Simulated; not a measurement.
# CuGePSe: the cost of one run

Program: an electronic-structure code. Level of theory: DFT PBE, scalar-relativistic, plane waves, PAW. These are calculated values, not measurements.

1 further run of the same task is left out (it didn't finish).

## Step 1: The structure to begin with

Symmetry: R3m, No. 160, trigonal system. Conventional cell: a = 3.908 Å, b = 3.908 Å, c = 19.105 Å, α = 90.00°, β = 90.00°, γ = 120.00°. Cu (site symmetry 3m) is surrounded by 1 P at 2.24 Å and 3 Se at 2.39 Å. Around Ge (site symmetry 3m) lie 1 Se at 2.39 Å and 3 P at 2.45 Å. P (site symmetry 3m) is surrounded by 1 Cu at 2.24 Å and 3 Ge at 2.45 Å. Se (site symmetry 3m) is surrounded by 3 Cu at 2.39 Å and 1 Ge at 2.39 Å.

As a file:

```xyz
4
Lattice="-1.9538 3.3841 0.0000 -3.9076 0.0000 0.0000 -1.9538 1.1280 6.3682" Properties=species:S:1:pos:R:3 pbc="T T T"
Cu   -1.9538    1.1280    6.3330
Ge   -3.9076    2.2561    3.1460
P    -1.9538    1.1280    4.0980
Se   -3.9076    2.2561    0.7513
```

The structure comes from the Materials Project (structure only).

## Step 2: Self-consistent density

The input, input.yaml:

```yaml
crystal:
  lattice:
    - [-1.953808021, 3.3840947605, 0.0]
    - [-3.907616042, 0.0, 0.0]
    - [-1.953808021, 1.1280315868, 6.3681774098]
  atoms:
    - { symbol: Cu, position: [0.00184, 0.00184, 0.99448] }
    - { symbol: Ge, position: [0.501993, 0.501993, 0.494021] }
    - { symbol: P, position: [0.118829, 0.118829, 0.643513] }
    - { symbol: Se, position: [0.627339, 0.627339, 0.117983] }
basis:
  ecutwfc: 420
  fft_grid_basis: typed
kpoints:
  mp_grid: { grid: [9, 9, 8] }
hamiltonian:
  xc: pbe
  pseudopotentials: { kind: paw }
scf:
  occupations: { method: gaussian, width: 0.05 }
output:
  forces: true
  stress: true
  eigenvalues: true
  bader: true
  write_density: true
  volumetric_format: npy
  elf: true
```

Started as:

```bash
dft run input.yaml --threads 1 --pin off --max-ram 2560MiB --backend cpu --events-out ev --progress --plain --runs-dir out
```

What time and memory should one allow on 1 thread of Arm Neoverse N1, shared host?

About 3.1 min, with a peak of 0.62 GiB.
